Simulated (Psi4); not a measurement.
**RbBr (SMILES [Br][Rb]) at M06-L/def2-TZVP (core potential)**

Aim: the energy change on altering one bond length of RbBr at M06-L/def2-TZVP (core potential), from 2 runs. 

Program for the calculation: Psi4 1.11.

2 further runs of the same task are left out: 1 that didn't finish, 1 set aside as unsound or not needed.

### 1 The molecule

RbBr: 2 atoms, total charge 0, spin state singlet. As SMILES, `[Br][Rb]`. The bond length is the measured one.

Bond lengths: Br1–Rb2 2.945 Å.

### 2 Energy and gradient at M06-L/def2-TZVP (core potential)

The input, job.in:

```
memory 1.6 GB

molecule mol {
  Br     0.000000     0.000000     0.000000
  Rb     0.000000     0.000000     2.944744
  symmetry c1
}

set {
  basis def2-TZVP
  puream true
  e_convergence 1e-09
  d_convergence 1e-08
  scf_type pk
  dft_radial_points 99
  dft_spherical_points 590
}

result, w = gradient('m06-l', return_wfn=True)
oeprop(w, 'LOWDIN_CHARGES', 'MAYER_INDICES', 'MULLIKEN_CHARGES')
```

The run is started by

```console
$ psi4 job.in job.out -n 1
```

job.out:

```text
[...]
    !!!  WARNING: ECP capability is in beta. Please check occupations closely.  !!!
[...]
  Running in c1 symmetry.
[...]
  Nuclear repulsion =   56.606218184348116
[...]
  Multiplicity = 1
[...]
  Nalpha       = 22
  Nbeta        = 22
[...]
    Number of basis functions: 81
[...]
   @RKS iter   1: -2597.75310925434087   -1.56022e+00   2.06991e-02 ADIIS/DIIS
[...]
   @RKS iter  12: -2598.24143625008264   -2.72848e-12   7.52417e-09 DIIS
[...]
    Orbital Energies [Eh]
    ---------------------
    Doubly Occupied:
       1A   -481.976582     2A    -62.235683     3A    -55.939558
       4A    -55.939558     5A    -55.939446     6A     -8.560699
       7A     -6.326173     8A     -6.326173     9A     -6.325892
      10A     -2.398933    11A     -2.398921    12A     -2.398733
      13A     -2.398733    14A     -2.398733    15A     -1.227659
      16A     -0.622786    17A     -0.616326    18A     -0.616326
      19A     -0.578372    20A     -0.175715    21A     -0.168196
      22A     -0.168196
[...]
  @RKS Final Energy: -2598.24143625008264
   => Energetics <=
    Nuclear Repulsion Energy =             56.6062181843481156
    One-Electron Energy =               -3740.1416315832798318
    Two-Electron Energy =                1180.4158270770328727
    DFT Exchange-Correlation Energy =     -95.1218499281835932
    Empirical Dispersion Energy =           0.0000000000000000
    VV10 Nonlocal Energy =                  0.0000000000000000
    Total Energy =                      -2598.2414362500826428
[...]
 Multipole Moments:
 ------------------------------------------------------------------------------------
     Multipole            Electronic (a.u.)      Nuclear  (a.u.)        Total (a.u.)
 ------------------------------------------------------------------------------------
 L = 1.  Multiply by 2.5417464519 to convert [e a0] to [Debye]
 Dipole X            :         -0.0000000            0.0000000           -0.0000000
 Dipole Y            :         -0.0000000            0.0000000           -0.0000000
 Dipole Z            :         81.2425561          -76.8205798            4.4219763
 Magnitude           :                                                    4.4219763
[...]
  -Total Gradient:
     Atom            X                  Y                   Z
    ------   -----------------  -----------------  -----------------
       1        0.000000000045     0.000000000006     0.010755692150
       2       -0.000000000046    -0.000000000006    -0.011835501912
[...]
  Mulliken Charges: (a.u.)
   Center  Symbol    Alpha    Beta     Spin     Total
       1    BR    17.90394 17.90394  0.00000 -0.80788
       2    RB     4.09606  4.09606  0.00000  0.80788
   Total alpha = 22.00000, Total beta = 22.00000, Total charge =  0.00000
  Lowdin Charges: (a.u.)
   Center  Symbol    Alpha    Beta     Spin     Total
       1    BR    17.73693 17.73693  0.00000 -0.47387
       2    RB     4.26307  4.26307  0.00000  0.47387
  Total alpha = 22.00000, Total beta = 22.00000, Total charge = -0.00000
[...]
```

Run time: 8.7 s. Hardware: 1 thread of Intel Xeon 6975P-C (Granite Rapids), shared host; peak memory 0.84 GiB.

### 3 The distorted shape

The input, brrb.py:

```python
import psi4

psi4.set_memory('1600 MB')
psi4.set_num_threads(1)
psi4.core.set_output_file('psi4.out', False)

geom = psi4.geometry("""
0 1
Br     0.000000     0.000000    -0.441756
Rb     0.000000     0.000000     2.944744
units angstrom
symmetry c1
no_reorient
no_com
""")

psi4.set_options({
    'basis': 'def2-TZVP',
    'puream': True,
    'e_convergence': 1e-09,
    'd_convergence': 1e-08,
    'scf_type': 'pk',
    'dft_radial_points': 99,
    'dft_spherical_points': 590,
})

e_tot, wfn = psi4.gradient("m06-l", return_wfn=True)
psi4.oeprop(wfn, "QUADRUPOLE", "LOWDIN_CHARGES", "DIPOLE")
print('gradient / Eh bohr^-1')
print(e_tot.np.round(6))
print(f'energy = {wfn.energy():.10f} Eh')
```

The run is started by

```console
$ python brrb.py
```

psi4.out:

```text
[...]
    !!!  WARNING: ECP capability is in beta. Please check occupations closely.  !!!
[...]
  Running in c1 symmetry.
[...]
  Nuclear repulsion =   49.222153066897981
[...]
  Multiplicity = 1
[...]
  Nalpha       = 22
  Nbeta        = 22
[...]
    Number of basis functions: 81
[...]
   @RKS iter   1: -2597.73950749034339   -1.60524e+00   2.07286e-02 ADIIS/DIIS
[...]
   @RKS iter  12: -2598.23592087901579   -1.27329e-11   2.21606e-09 DIIS
[...]
    Orbital Energies [Eh]
    ---------------------
    Doubly Occupied:
       1A   -481.966387     2A    -62.225056     3A    -55.929172
       4A    -55.928843     5A    -55.928843     6A     -8.549509
       7A     -6.315579     8A     -6.314553     9A     -6.314553
      10A     -2.388103    11A     -2.387852    12A     -2.387852
      13A     -2.387104    14A     -2.387092    15A     -1.250155
      16A     -0.637827    17A     -0.637827    18A     -0.632032
      19A     -0.574541    20A     -0.163313    21A     -0.152221
      22A     -0.152221
[...]
  @RKS Final Energy: -2598.23592087901579
   => Energetics <=
    Nuclear Repulsion Energy =             49.2221530668979810
    One-Electron Energy =               -3725.6328475209343196
    Two-Electron Energy =                1173.2668525949413834
    DFT Exchange-Correlation Energy =     -95.0920790199208170
    Empirical Dispersion Energy =           0.0000000000000000
    VV10 Nonlocal Energy =                  0.0000000000000000
    Total Energy =                      -2598.2359208790157936
[...]
  -Total Gradient:
     Atom            X                  Y                   Z
    ------   -----------------  -----------------  -----------------
       1        0.000000000025    -0.000000000034    -0.015473783611
       2       -0.000000000025     0.000000000035     0.014773807301
[...]
 Multipole Moments:
 ------------------------------------------------------------------------------------
     Multipole            Electronic (a.u.)      Nuclear  (a.u.)        Total (a.u.)
 ------------------------------------------------------------------------------------
 L = 1.  Multiply by 2.5417464519 to convert [e a0] to [Debye]
 Dipole X            :         -0.0000000            0.0000000           -0.0000000
 Dipole Y            :          0.0000000            0.0000000            0.0000000
 Dipole Z            :        -15.5787858           20.8649121            5.2861263
 Magnitude           :                                                    5.2861263
 L = 2.  Multiply by 1.3450342976 to convert [e a0^2] to [Debye ang]
 Quadrupole XX       :        -25.8267656            0.0000000          -25.8267656
 Quadrupole XY       :         -0.0000000            0.0000000           -0.0000000
[...]
```

On the terminal:

```text
gradient / Eh bohr^-1
[[ 0.       -0.       -0.015474]
 [-0.        0.        0.014774]]
energy = -2598.2359208790 Eh
```

Wall time 8.7 s (1 thread of Intel Xeon 6975P-C (Granite Rapids), shared host); peak memory 0.82 GiB.

### 4 Summary of results

Level: M06-L/def2-TZVP (core potential).

```
                                                           quantity           value
                                          first shape: total energy  -2598.24144 Eh
                                         first shape: dipole moment         11.24 D
                                           first shape: HOMO energy        -4.58 eV
                                           first shape: LUMO energy        -1.47 eV
                                         first shape: HOMO–LUMO gap         3.11 eV
                              first shape: largest force on an atom      0.609 eV/Å
                                      distorted shape: total energy  -2598.23592 Eh
                                     distorted shape: dipole moment         13.44 D
                                       distorted shape: HOMO energy        -4.14 eV
                                       distorted shape: LUMO energy        -1.78 eV
                                     distorted shape: HOMO–LUMO gap         2.36 eV
                          distorted shape: largest force on an atom      0.796 eV/Å
energy change with the Br1–Rb2 bond stretched from 2.945 to 3.386 Å        0.150 eV
```

**Reading.** With the Br1–Rb2 bond stretched from 2.945 to 3.386 Å the energy rises by 0.15 eV (3.5 kcal/mol). The first shape isn't relaxed at this level, so the change isn't measured from a minimum. The largest force (first shape) is 0.61 eV/Å: the shape isn't a stationary point for this species at this level.
